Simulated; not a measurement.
# HfHg3: one candidate structure, part 2 of 3

Aim: relax HfHg3 from this start, A15 type (Pm-3n, No. 223), and see where it ends.

DFT PBE, scalar-relativistic, plane waves, PAW. Earlier steps stand in the parts before.

### 3 Rough relaxation on the coarse mesh

Changes to input.yaml since step 2:

```diff
@@ -27 +27,6 @@
   eigenvalues: true
+relax:
+  adjacent_minimum: "off"
+  f_tol: 0.04
+  max_steps: 70
+  cell: { stress_tol: 0.4 }
```

Run with:

```
> dft run input.yaml --threads 1 --pin off --max-ram 2560MiB --backend cpu --events-out ev --progress --plain --runs-dir out
```

What it wrote:

```text
Warning: RAYON_NUM_THREADS=1 ignored (pool sized by the plan → 1); use --threads N
Engine: dft, x86_64-unknown-linux-gnu
Pseudopotentials: kind: paw
Pseudopotential: Hf, paw, valence charge 26, recommended cutoff 420 eV (normal), Hf.paw
Pseudopotential: Hg, paw, valence charge 20, recommended cutoff 420 eV (normal), Hg.paw
Functional definition: PBE
  parameter kappa = 0.804
  parameter beta = 0.06672455060314922
  exchange = pbe_x(kappa = kappa, mu = beta*pi^2/3)
  correlation = pbe_c(beta = beta)
Crystal: 8 atoms, lattice volume = 196.453 Å³
Basis set: ecut = 420 eV, 3887 PW (Γ), exchange–correlation on 80×80×80 points (8 copies of the dense FFT grid, shifted against one another)
Bands: 104, of which v1, the nominal top of the filled ones, is band 86 counted from 1 (85 counted from 0)
Symmetry: 48 space group operations
Space group: Pm-3n (ITA 223), of the structure as read, at distance tolerance 5.8e-5 Å
k-points: 10 of 64
Non-local potential: Hf, projectors of the file, l = 0: 3, l = 1: 2, l = 2: 2, l = 3: 3
Non-local potential: Hg, projectors of the file, l = 0: 3, l = 1: 2, l = 2: 2, l = 3: 1
PAW form: soft (Blöchl's): semilocal exchange-correlation on the pseudo side does not see the compensation charge
PAW one-centre angular grid: Hf, 590 points (default); XC on 64 Gauss nodes
PAW one-centre angular grid: Hg, 590 points (default); XC on 64 Gauss nodes
Initial density: superposition of atomic densities (neutral atoms: chi_scale 0, normalization atom), corrected by the library's trained network
Initial wavefunctions: pseudopotential atomic-orbital guess
Functional: x = pbe(κ = 0.804, μ = 0.2195149727645171), c = pbe(β = 0.06672455060314922)
SCF iter   1: F=—  HF=-114321.232357 eV  |F-HF|=—  |Δ(HF+E_count)|=         —  Δρ=2.47e-3  dr2=1.60e-2  ethr=1.77e-3  ⟨swp⟩=5.4  Hψ=3323  notcnv=0  defer=21
preconditioner: auto → Resta (q_TF=auto, 2.669 Å⁻¹)  ε∞=7.1  [insulator: Δε(μ)=0.155 eV  Ē_g=11.148 eV  σ=0.100 eV  W_gap=0.56  n_scr=80 (ndim 8)  ℏωp=27.5 eV  f_vac=0.000  D(μ)=3.51/eV (n_scr^D=18)  ε∞_Penn≈7.1]
SCF iter   2: F=—  HF=-114321.234109 eV  |F-HF|=—  |Δ(HF+E_count)|=   1.75e-3  Δρ=1.44e-3  dr2=4.95e-3  ethr=9.31e-6  ⟨swp⟩=2.0  Hψ=1524  notcnv=0  defer=22
SCF iter   3: F=—  HF=-114321.234122 eV  |F-HF|=—  |Δ(HF+E_count)|=   1.26e-5  Δρ=3.93e-4  dr2=3.14e-4  ethr=2.88e-6  ⟨swp⟩=2.0  Hψ=1488  notcnv=0  defer=22
SCF iter   4: F=—  HF=-114321.233528 eV  |F-HF|=—  |Δ(HF+E_count)|=   5.94e-4  Δρ=1.57e-4  dr2=3.64e-5  ethr=1.82e-7  ⟨swp⟩=3.0  Hψ=1871  notcnv=0  defer=22
SCF iter   5: F=—  HF=-114321.233549 eV  |F-HF|=—  |Δ(HF+E_count)|=   2.12e-5  Δρ=6.88e-5  dr2=5.38e-6  ethr=2.12e-8  ⟨swp⟩=2.3  Hψ=1759  notcnv=0  defer=22
SCF iter   6: F=—  HF=-114321.233543 eV  |F-HF|=—  |Δ(HF+E_count)|=   5.79e-6  Δρ=1.56e-5  dr2=3.33e-7  ethr=3.13e-9  ⟨swp⟩=2.2  Hψ=1745  notcnv=0  defer=22
SCF iter   7: F=—  HF=-114321.233543 eV  |F-HF|=—  |Δ(HF+E_count)|=   3.50e-7  Δρ=3.87e-6  dr2=2.87e-8  ethr=5.81e-11  ⟨swp⟩=9.0  Hψ=4442  notcnv=0
SCF iter   8: F=-114321.233543 eV  HF=-114321.233543 eV  |F-HF|=1.72e-9  |Δ(HF+E_count)|=   3.20e-8  Δρ=1.20e-6  dr2=3.24e-9  ethr=1.67e-11  ⟨swp⟩=4.0  Hψ=2862  notcnv=0
SCF 1 converged in 8 iterations: F = -114321.233543 eV  dr2 = 3.24e-9
relax step   1: F+E_penalty+E_count = -114321.23354277 eV  Δ(F+E_penalty+E_count) = +0.000e0 eV  max|allowed force component| = 1.044e-17 eV/Å  Δτ_max = 0.0000 Å  P = -4.026 GPa  Ω = 196.453 Å³  (8 SCF iters, dr2 threshold 1.00e-7 eV, accepted)
Crystal: 8 atoms, lattice volume = 175.813 Å³
Basis set: ecut = 420 eV, 3407 PW (Γ), exchange–correlation on 80×80×80 points (8 copies of the dense FFT grid, shifted against one another)
Initial density: handed on by an earlier stage of this run
Initial wavefunctions: those handed on with the density
iter 1 solved again at ethr=6.23e-4 eV; its pass at ethr=3.10e-3 eV (dr2=1.07e0 eV) is discarded
SCF iter   1: F=—  HF=-114321.575281 eV  |F-HF|=—  |Δ(HF+E_count)|=         —  Δρ=1.49e-2  dr2=1.08e0  ethr=6.23e-4  ⟨swp⟩=1.2  Hψ=4216  notcnv=0
preconditioner: auto → Resta (q_TF=auto, 2.718 Å⁻¹)  ε∞=7.3  [insulator: Δε(μ)=0.190 eV  Ē_g=11.578 eV  σ=0.100 eV  W_gap=0.52  n_scr=56 (ndim 8)  ℏωp=29.1 eV  f_vac=0.000  D(μ)=3.52/eV (n_scr^D=18)  ε∞_Penn≈7.3]
SCF iter   2: F=—  HF=-114321.393542 eV  |F-HF|=—  |Δ(HF+E_count)|=   1.82e-1  Δρ=7.54e-3  dr2=3.01e-1  ethr=6.23e-4  ⟨swp⟩=2.0  Hψ=1215  notcnv=0
SCF iter   3: F=—  HF=-114321.327071 eV  |F-HF|=—  |Δ(HF+E_count)|=   6.65e-2  Δρ=1.45e-3  dr2=7.30e-3  ethr=1.75e-4  ⟨swp⟩=2.1  Hψ=1557  notcnv=0  defer=25
SCF iter   4: F=—  HF=-114321.322818 eV  |F-HF|=—  |Δ(HF+E_count)|=   4.25e-3  Δρ=9.35e-4  dr2=8.83e-4  ethr=4.25e-6  ⟨swp⟩=2.0  Hψ=1624  notcnv=0  defer=25
SCF iter   5: F=—  HF=-114321.322551 eV  |F-HF|=—  |Δ(HF+E_count)|=   2.67e-4  Δρ=2.46e-4  dr2=6.98e-5  ethr=5.14e-7  ⟨swp⟩=2.0  Hψ=1564  notcnv=0  defer=25
SCF iter   6: F=—  HF=-114321.322645 eV  |F-HF|=—  |Δ(HF+E_count)|=   9.42e-5  Δρ=4.51e-5  dr2=4.25e-6  ethr=4.06e-8  ⟨swp⟩=2.0  Hψ=1542  notcnv=0  defer=25
SCF iter   7: F=-114321.322645 eV  HF=-114321.322645 eV  |F-HF|=2.23e-7  |Δ(HF+E_count)|=   1.96e-7  Δρ=1.16e-5  dr2=3.24e-7  ethr=4.65e-10  ⟨swp⟩=9.1  Hψ=4708  notcnv=0
SCF 2 converged in 7 iterations: F = -114321.322645 eV  dr2 = 3.24e-7
relax step   2: F+E_penalty+E_count = -114321.32264471 eV  Δ(F+E_penalty+E_count) = -8.910e-2 eV  max|allowed force component| = 2.575e-17 eV/Å  Δτ_max = 0.0000 Å  P = +3.701 GPa  Ω = 175.813 Å³  energy of the carried Pulay correction = +6.422e-3 eV  (7 SCF iters, dr2 threshold 8.00e-7 eV, accepted)
Crystal: 8 atoms, lattice volume = 185.129 Å³
Basis set: ecut = 420 eV, 3695 PW (Γ), exchange–correlation on 80×80×80 points (8 copies of the dense FFT grid, shifted against one another)
iter 1 solved again at ethr=1.52e-4 eV; its pass at ethr=3.10e-3 eV (dr2=2.62e-1 eV) is discarded
SCF iter   1: F=—  HF=-114321.470385 eV  |F-HF|=—  |Δ(HF+E_count)|=         —  Δρ=7.02e-3  dr2=2.64e-1  ethr=1.52e-4  ⟨swp⟩=2.0  Hψ=4236  notcnv=0
preconditioner: auto → Resta (q_TF=auto, 2.695 Å⁻¹)  ε∞=7.1  [insulator: Δε(μ)=0.185 eV  Ē_g=11.490 eV  σ=0.100 eV  W_gap=0.55  n_scr=56 (ndim 8)  ℏωp=28.4 eV  f_vac=0.000  D(μ)=2.92/eV (n_scr^D=18)  ε∞_Penn≈7.1]
SCF iter   2: F=—  HF=-114321.423442 eV  |F-HF|=—  |Δ(HF+E_count)|=   4.69e-2  Δρ=3.57e-3  dr2=7.39e-2  ethr=1.52e-4  ⟨swp⟩=1.4  Hψ=1051  notcnv=0
SCF iter   3: F=—  HF=-114321.407269 eV  |F-HF|=—  |Δ(HF+E_count)|=   1.62e-2  Δρ=7.18e-4  dr2=1.31e-3  ethr=4.30e-5  ⟨swp⟩=2.0  Hψ=1582  notcnv=0
SCF iter   4: F=—  HF=-114321.405755 eV  |F-HF|=—  |Δ(HF+E_count)|=   1.51e-3  Δρ=4.57e-4  dr2=2.17e-4  ethr=7.63e-7  ⟨swp⟩=2.3  Hψ=1812  notcnv=0  defer=1
SCF iter   5: F=—  HF=-114321.405828 eV  |F-HF|=—  |Δ(HF+E_count)|=   7.27e-5  Δρ=1.14e-4  dr2=2.15e-5  ethr=1.26e-7  ⟨swp⟩=2.4  Hψ=1668  notcnv=0  defer=1
SCF iter   6: F=-114321.405824 eV  HF=-114321.405824 eV  |F-HF|=2.39e-9  |Δ(HF+E_count)|=   3.36e-6  Δρ=1.77e-5  dr2=5.29e-7  ethr=4.65e-10  ⟨swp⟩=6.5  Hψ=4907  notcnv=0
SCF 3 converged in 6 iterations: F = -114321.405824 eV  dr2 = 5.29e-7
relax step   3: F+E_penalty+E_count = -114321.40582418 eV  Δ(F+E_penalty+E_count) = -8.318e-2 eV  max|allowed force component| = 3.123e-17 eV/Å  Δτ_max = 0.0000 Å  P = -0.505 GPa  Ω = 185.129 Å³  energy of the carried Pulay correction = +3.437e-3 eV  (6 SCF iters, dr2 threshold 8.00e-7 eV, accepted)
Crystal: 8 atoms, lattice volume = 183.867 Å³
iter 1 solved again at ethr=2.32e-6 eV; its pass at ethr=3.10e-3 eV (dr2=4.00e-3 eV) is discarded
SCF iter   1: F=—  HF=-114321.409230 eV  |F-HF|=—  |Δ(HF+E_count)|=         —  Δρ=9.21e-4  dr2=4.39e-3  ethr=2.32e-6  ⟨swp⟩=2.1  Hψ=3697  notcnv=0
preconditioner: auto → Resta (q_TF=auto, 2.698 Å⁻¹)  ε∞=7.2  [insulator: Δε(μ)=0.213 eV  Ē_g=11.453 eV  σ=0.100 eV  W_gap=0.64  n_scr=56 (ndim 8)  ℏωp=28.5 eV  f_vac=0.000  D(μ)=3.50/eV (n_scr^D=18)  ε∞_Penn≈7.2]
SCF iter   2: F=—  HF=-114321.408491 eV  |F-HF|=—  |Δ(HF+E_count)|=   7.39e-4  Δρ=4.54e-4  dr2=1.16e-3  ethr=2.32e-6  ⟨swp⟩=1.6  Hψ=1054  notcnv=0
SCF iter   3: F=—  HF=-114321.408221 eV  |F-HF|=—  |Δ(HF+E_count)|=   2.71e-4  Δρ=1.02e-4  dr2=4.22e-5  ethr=6.77e-7  ⟨swp⟩=2.0  Hψ=1579  notcnv=0
SCF iter   4: F=—  HF=-114321.408279 eV  |F-HF|=—  |Δ(HF+E_count)|=   5.85e-5  Δρ=5.20e-5  dr2=3.34e-6  ethr=2.46e-8  ⟨swp⟩=2.2  Hψ=1664  notcnv=0
iter 5 did not close the SCF: its close was put off for the readings that it lacked (scf_convergence_deferred on its scf_iter line)
SCF iter   5: F=-114321.408280 eV  HF=-114321.408280 eV  |F-HF|=6.26e-8  |Δ(HF+E_count)|=   5.13e-7  Δρ=1.70e-5  dr2=2.79e-7  ethr=1.94e-9  ⟨swp⟩=2.0  Hψ=1597  notcnv=0
SCF iter   6: F=-114321.408280 eV  HF=-114321.408280 eV  |F-HF|=6.90e-9  |Δ(HF+E_count)|=   2.04e-8  Δρ=3.11e-6  dr2=2.14e-8  ethr=1.62e-10  ⟨swp⟩=2.3  Hψ=3051  notcnv=0
SCF 4 converged in 6 iterations: F = -114321.408280 eV  dr2 = 2.14e-8
relax step   4: F+E_penalty+E_count = -114321.40827972 eV  Δ(F+E_penalty+E_count) = -2.456e-3 eV  max|allowed force component| = 3.068e-17 eV/Å  Δτ_max = 0.0000 Å  P = -0.014 GPa  Ω = 183.867 Å³  energy of the carried Pulay correction = +3.833e-3 eV  (6 SCF iters, dr2 threshold 6.37e-7 eV, accepted)
Initial wavefunctions: pseudopotential atomic-orbital guess (no wavefunctions were taken with the density)
iter 1 solved again at ethr=2.39e-8 eV; its pass at ethr=3.10e-3 eV (dr2=4.11e-5 eV) is discarded
SCF iter   1: F=—  HF=-114321.404059 eV  |F-HF|=—  |Δ(HF+E_count)|=         —  Δρ=1.70e-4  dr2=9.11e-6  ethr=2.39e-8  ⟨swp⟩=3.4  Hψ=6085  notcnv=0
preconditioner: auto → Resta (q_TF=auto, 2.698 Å⁻¹)  ε∞=7.2  [insulator: Δε(μ)=0.211 eV  Ē_g=11.461 eV  σ=0.100 eV  W_gap=0.63  n_scr=56 (ndim 8)  ℏωp=28.5 eV  f_vac=0.000  D(μ)=3.45/eV (n_scr^D=18)  ε∞_Penn≈7.2]
SCF iter   2: F=—  HF=-114321.404140 eV  |F-HF|=—  |Δ(HF+E_count)|=   8.14e-5  Δρ=8.94e-5  dr2=2.69e-6  ethr=5.30e-9  ⟨swp⟩=2.9  Hψ=2063  notcnv=0
SCF iter   3: F=—  HF=-114321.404142 eV  |F-HF|=—  |Δ(HF+E_count)|=   1.62e-6  Δρ=4.05e-5  dr2=5.26e-7  ethr=1.56e-9  ⟨swp⟩=2.3  Hψ=1779  notcnv=0
SCF iter   4: F=—  HF=-114321.404142 eV  |F-HF|=—  |Δ(HF+E_count)|=   4.94e-7  Δρ=4.88e-6  dr2=1.23e-8  ethr=3.06e-10  ⟨swp⟩=2.0  Hψ=1612  notcnv=0
iter 5 did not close the SCF: its close was put off for the readings that it lacked (scf_convergence_deferred on its scf_iter line)
SCF iter   5: F=-114321.404142 eV  HF=-114321.404142 eV  |F-HF|=1.46e-11  |Δ(HF+E_count)|=   8.34e-9  Δρ=6.55e-7  dr2=7.09e-10  ethr=7.16e-12  ⟨swp⟩=2.0  Hψ=1684  notcnv=0
SCF iter   6: F=-114321.404142 eV  HF=-114321.404142 eV  |F-HF|=2.91e-11  |Δ(HF+E_count)|=  2.76e-10  Δρ=1.01e-7  dr2=2.27e-11  ethr=1.00e-12  ⟨swp⟩=1.9  Hψ=2996  notcnv=0
SCF 5 converged in 6 iterations: F = -114321.404142 eV  dr2 = 2.27e-11
relax step   5: F+E_penalty+E_count = -114321.40414222 eV  Δ(F+E_penalty+E_count) = +4.138e-3 eV  max|allowed force component| = 1.662e-17 eV/Å  Δτ_max = 0.0000 Å  P = -0.011 GPa  Ω = 183.867 Å³  stress off target by 1.09e-2 GPa  SCF on the basis re-selected at this cell (its energy is not comparable with the rows above)  (6 SCF iters)
basis re-selected at this cell: Δ(F+E_penalty+E_count) = +4.138e-3 eV, ΔP = +0.003 GPa vs the last step (what re-selecting the basis moved, of the pressure what is left beyond the Pulay correction that the steps carried, after the strain that the cell walked since its last selection, with what the two solves' SCF thresholds leave and, on support functions, any second-order correction that the steps lacked; it is no measure of the basis error at this ecutwfc). This SCF's stress stands 1.09e-2 GPa from its target on what of the cell is left free (relax.cell.stress_tol is 4.00e-1 GPa) and its largest allowed force component is 1.66e-17 eV/Å (relax.f_tol is 4.00e-2 eV/Å): within both
SCF converged after 6 iterations
Free energy (F): -114321.404142 eV
Harris-Foulkes:  -114321.404142 eV  (|F-HF|=2.91e-11)
Internal energy: -114321.386907 eV  (E = F + TS)
E sigma→0 (E₀):  -114321.395525 eV
Entropy (-TS):   -0.017235 eV (-2.154 meV/atom)
Fermi energy:    16.913613 eV
--- Per-component energies (eV) ---
  E_band       = -2297.629124
  E_kinetic    = 4463.118347
  E_local      = -25394.283264  (includes V_loc(G=0)·N_el)
  E_nonlocal   = -2065.299413
  E_hartree    = 11297.273237
  E_xc         = -1923.501400
  E_vxc        = -2107.714210  (∫ρ·V_xc dr)
  E_paw        = -73512.880305  (= ΣΔE_a)
  E_vpaw       = 211.997387  (= ΣTr[D̂ρ^β])
  E_aug_tail   = 0.005657  (compensation charges beyond the density's cutoff)
  E_ewald      = -27185.819767
  E_smearing   = -0.017235  (= −TS)
  E_closure    = -0.000000  (closes the sum)
  Σ components = -114321.404142   (vs F -114321.404142, Δ=0.00e0)
--- Forces (eV/Å), atoms counted from 1 ---
  atom   1  Hf    -0.00000000    -0.00000000     0.00000000
  atom   2  Hf     0.00000000     0.00000000    -0.00000000
  atom   3  Hg     0.00000000    -0.00000000     0.00000000
  atom   4  Hg    -0.00000000     0.00000000    -0.00000000
  atom   5  Hg     0.00000000    -0.00000000    -0.00000000
  atom   6  Hg    -0.00000000     0.00000000     0.00000000
  atom   7  Hg    -0.00000000     0.00000000     0.00000000
  atom   8  Hg     0.00000000    -0.00000000    -0.00000000
  max |Σ_I F_I| component: 9.25e-18 eV/Å
--- Stress (GPa, compression-positive) ---
       -0.010886      -0.000000       0.000000
       -0.000000      -0.010886      -0.000000
        0.000000      -0.000000      -0.010886
  P = ⅓ Tr σ = -0.0109 GPa (-0.109 kbar)
--- Band table (eV; the first three rows and the last of 10) ---
  k-point 0: bands = ["-98.4440", "-98.4437", "-98.4437", "-98.4406", "-98.4406", "-98.4406", "-46.9411", "-46.9411", "-46.9387", "-46.8719", "-46.8719", "-46.8719", "-46.8642", "-46.8642", "-46.8642", "-46.8613", "-46.8613", "-46.8613", "-46.8592", "-46.8592", "-46.8592", "-46.8457", "-46.8457", "-46.8457", "-46.6188", "-46.6180", "-15.2043", "-15.2043", "-15.2043", "-15.2020", "-15.2020", "-15.2020", "3.3973", "3.4004", "3.4004", "3.4004", "3.4004", "3.4008", "3.4008", "3.4008", "3.4043", "3.4043", "3.4043", "3.4058", "3.4058", "3.4058", "7.3287", "8.0586", "8.0586", "8.5267", "8.6876", "8.6876", "8.6876", "9.0551", "9.1174", "9.1174", "9.1174", "9.2160", "9.4356", "9.4356", "9.4853", "9.4853", "9.4853", "9.9287", "9.9287", "9.9287", "10.2130", "10.2130", "10.3263", "10.3263", "10.3263", "10.3288", "10.3288", "10.3288", "10.3582", "10.3582", "10.3582", "12.0922", "12.0922", "14.4285", "14.4285", "14.4285", "15.9293", "15.9910", "15.9910", "16.4488", "16.4488", "16.4488", "17.4060", "17.4060", "17.4060", "18.3973", "18.3973", "18.3973", "20.0590", "20.0590", "21.0113", "21.0113", "21.0113", "21.1457", "21.1457", "21.4176", "23.8895", "24.2838"]
  k-point 1: bands = ["-98.4439", "-98.4438", "-98.4433", "-98.4411", "-98.4406", "-98.4406", "-46.9409", "-46.9398", "-46.9264", "-46.8714", "-46.8714", "-46.8710", "-46.8657", "-46.8644", "-46.8644", "-46.8612", "-46.8612", "-46.8610", "-46.8597", "-46.8597", "-46.8595", "-46.8595", "-46.8457", "-46.8457", "-46.6184", "-46.6178", "-15.2045", "-15.2039", "-15.2039", "-15.2028", "-15.2022", "-15.2022", "3.3979", "3.4000", "3.4002", "3.4005", "3.4006", "3.4006", "3.4010", "3.4010", "3.4045", "3.4045", "3.4046", "3.4056", "3.4056", "3.4056", "7.6224", "8.0460", "8.3062", "8.5892", "8.6840", "8.7675", "8.7675", "8.9384", "9.1864", "9.1864", "9.2579", "9.2685", "9.3803", "9.3803", "9.4518", "9.4710", "9.5318", "9.8579", "9.9010", "9.9010", "10.0511", "10.0555", "10.0555", "10.1189", "10.1478", "10.3304", "10.3304", "10.3712", "10.3847", "10.5622", "10.5622", "11.1973", "12.3155", "14.2723", "14.5637", "14.5637", "14.6878", "15.8293", "15.8293", "16.3440", "16.6200", "17.2447", "17.2995", "17.8140", "17.8140", "18.2074", "19.0175", "19.3448", "19.3448", "20.0163", "20.3185", "20.3185", "20.8299", "21.3042", "21.8203", "23.4957", "24.2874", "24.3075"]
  k-point 2: bands = ["-98.4438", "-98.4438", "-98.4422", "-98.4422", "-98.4406", "-98.4406", "-46.9403", "-46.9403", "-46.8931", "-46.8931", "-46.8709", "-46.8709", "-46.8686", "-46.8686", "-46.8642", "-46.8642", "-46.8618", "-46.8618", "-46.8603", "-46.8603", "-46.8597", "-46.8597", "-46.8457", "-46.8457", "-46.6178", "-46.6178", "-15.2041", "-15.2041", "-15.2032", "-15.2032", "-15.2028", "-15.2028", "3.3990", "3.3990", "3.4001", "3.4001", "3.4007", "3.4007", "3.4014", "3.4014", "3.4050", "3.4050", "3.4051", "3.4051", "3.4052", "3.4052", "7.9797", "7.9797", "8.6155", "8.6155", "8.8601", "8.8601", "9.0534", "9.0534", "9.2398", "9.2398", "9.3597", "9.3597", "9.3705", "9.3705", "9.3883", "9.3883", "9.6217", "9.6217", "9.7307", "9.7307", "9.8855", "9.8855", "9.9314", "9.9314", "10.0769", "10.0769", "10.3402", "10.3402", "10.4057", "10.4057", "10.6649", "10.6649", "13.0638", "13.0638", "14.8508", "14.8508", "15.2262", "15.2262", "15.6942", "15.6942", "16.9921", "16.9921", "17.3870", "17.3870", "18.7551", "18.7551", "19.0546", "19.0546", "19.7102", "19.7102", "20.5880", "20.5880", "21.4529", "21.4529", "22.8192", "22.8192", "23.1038", "23.1038"]
  k-point 9: bands = ["-98.4422", "-98.4422", "-98.4422", "-98.4422", "-98.4422", "-98.4422", "-46.8932", "-46.8932", "-46.8932", "-46.8932", "-46.8932", "-46.8932", "-46.8704", "-46.8704", "-46.8639", "-46.8639", "-46.8639", "-46.8639", "-46.8639", "-46.8639", "-46.8621", "-46.8621", "-46.8621", "-46.8621", "-46.6168", "-46.6168", "-15.2037", "-15.2037", "-15.2037", "-15.2037", "-15.2037", "-15.2037", "3.3994", "3.3994", "3.4010", "3.4010", "3.4010", "3.4010", "3.4010", "3.4010", "3.4051", "3.4051", "3.4051", "3.4051", "3.4051", "3.4051", "9.1933", "9.1933", "9.1933", "9.1933", "9.1933", "9.1933", "9.2837", "9.2837", "9.2837", "9.2837", "9.2837", "9.2837", "9.3502", "9.3502", "9.4037", "9.4037", "9.4037", "9.4037", "9.5711", "9.5711", "9.5711", "9.5711", "9.5711", "9.5711", "10.0035", "10.0035", "10.0035", "10.0035", "10.0035", "10.0035", "11.8669", "11.8669", "11.8669", "11.8669", "11.8669", "11.8669", "13.9373", "13.9373", "17.4596", "17.4596", "17.4596", "17.4596", "18.3824", "18.3824", "18.3824", "18.3824", "18.3824", "18.3824", "21.8605", "21.8605", "21.8605", "21.8605", "21.8605", "21.8605", "24.8373", "24.8373", "24.9808", "24.9808"]
--- Relaxed structure (4 steps of the walk, 4 accepted, 1 SCFs on fresh bases) ---
  F+E_penalty+E_count = -114321.40414222 eV   max|allowed force component| = 1.662e-17 eV/Å   (the final SCF, on the basis selected at the relaxed cell)
  cell:  # Å, volume = 183.8668 Å³
    - [5.686361077721326, 7.262360831960201e-34, 2.8246972517679458e-33]
    - [7.262360831960201e-34, 5.686361077721326, -1.2839532962581572e-34]
    - [2.8246972517679458e-33, -1.2839532962581572e-34, 5.686361077721326]
  atoms:
    - { symbol: Hf, position: [-8.469060459800886e-35, 8.05547524570008e-35, 1.233745723419358e-35] }
    - { symbol: Hf, position: [0.5, 0.5, 0.5] }
    - { symbol: Hg, position: [-3.292504976922461e-35, 0.5, 0.25] }
    - { symbol: Hg, position: [-3.292504976922462e-35, 0.5, 0.75] }
    - { symbol: Hg, position: [0.25, -1.652453570550097e-34, 0.5] }
    - { symbol: Hg, position: [0.75, -5.895341780657272e-35, 0.5] }
    - { symbol: Hg, position: [0.5, 0.75, 1.4408079427344972e-35] }
    - { symbol: Hg, position: [0.5, 0.25, 3.364761063871009e-36] }
```

It took 1.9 min on 1 thread of AMD EPYC 7R43 (Zen 3), shared host; peak memory 0.6 GiB.

The steps of the relaxation:

```csv
step,energy from step 1 (eV/cell),largest force component (eV/Å),pressure (GPa),volume (Å³)
1,0.0000,0.0000,-4.03,196.45
2,-0.0891,0.0000,3.70,175.81
3,-0.1723,0.0000,-0.50,185.13
4,-0.1747,0.0000,-0.01,183.87
5,-0.1706,0.0000,-0.01,183.87
```

Step 1 is the start. Step 5 repeats the geometry before it on a plane-wave basis chosen anew for that cell, so its energy need not be comparable with the rows above.

|  | before | after | change |
| --- | --- | --- | --- |
| a (Å) | 5.813 | 5.686 | -2.2 % |
| b (Å) | 5.813 | 5.686 | -2.2 % |
| c (Å) | 5.813 | 5.686 | -2.2 % |
| volume (Å³/atom) | 24.56 | 22.98 | -6.4 % |
| shortest distance (Å) | 2.907 | 2.843 | -2.2 % |
| space group (0.01 Å) | Pm-3n | Pm-3n | same |

The run keeps the 48 symmetry operations of the start, so it could not have lowered the symmetry.

(Continued in part 3 of 3.)
